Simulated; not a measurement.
# Co(NO)3 (CoN3O3): geometry optimisation

The runs use an electronic-structure code; RKS PBE-D4/def2-SVP.

## 1. The starting structure

7 atoms, charge 0, spin multiplicity 1.

Atoms are counted from 1 here; the program's logs count them from 0.

Bond lengths: Co1–N2 1.664 Å, Co1–N4 1.665 Å, Co1–N6 1.664 Å, N2–O3 1.169 Å, N4–O5 1.169 Å, N6–O7 1.169 Å. Angles: N2–Co1–N4 120.3°, N2–Co1–N6 119.4°, N4–Co1–N6 120.3°, Co1–N2–O3 179.5°, Co1–N4–O5 179.9°, Co1–N6–O7 179.6°.

Geometry (Å):

```
Co   -0.0037    0.0065   -0.0018
N     1.6602    0.0040   -0.0052
O     2.8288   -0.0075   -0.0059
N    -0.8409    1.4452   -0.0016
O    -1.4282    2.4556    0.0002
N    -0.8237   -1.4414    0.0045
O    -1.3924   -2.4623    0.0097
```

## 2. Relaxation

input.yaml reads:

```yaml
crystal:
  periodic: [false, false, false]
  atoms:
    - { symbol: Co, position_ang: [-0.003746, 0.006476, -0.00175] }
    - { symbol: "N", position_ang: [1.660203, 0.003962, -0.005234] }
    - { symbol: O, position_ang: [2.828812, -0.007479, -0.005867] }
    - { symbol: "N", position_ang: [-0.840929, 1.445154, -0.001622] }
    - { symbol: O, position_ang: [-1.428228, 2.455643, 0.00024] }
    - { symbol: "N", position_ang: [-0.823675, -1.441412, 0.004539] }
    - { symbol: O, position_ang: [-1.392428, -2.462344, 0.009694] }
basis:
  gaussian: { orbitals: def2-SVP }
hamiltonian:
  xc: pbe
  dispersion: d4
output:
  forces: true
relax:
  f_tol: 0.003
  max_steps: 120
```

Started as:

```console
> dft run input.yaml --threads 1 --pin off --max-ram 2560MiB --backend cpu --events-out ev --progress --plain --runs-dir out
```

Q: Estimate wall time and peak memory on 1 thread of Arm Neoverse V1, shared host.

About 29 s, with a peak of 0.16 GiB.
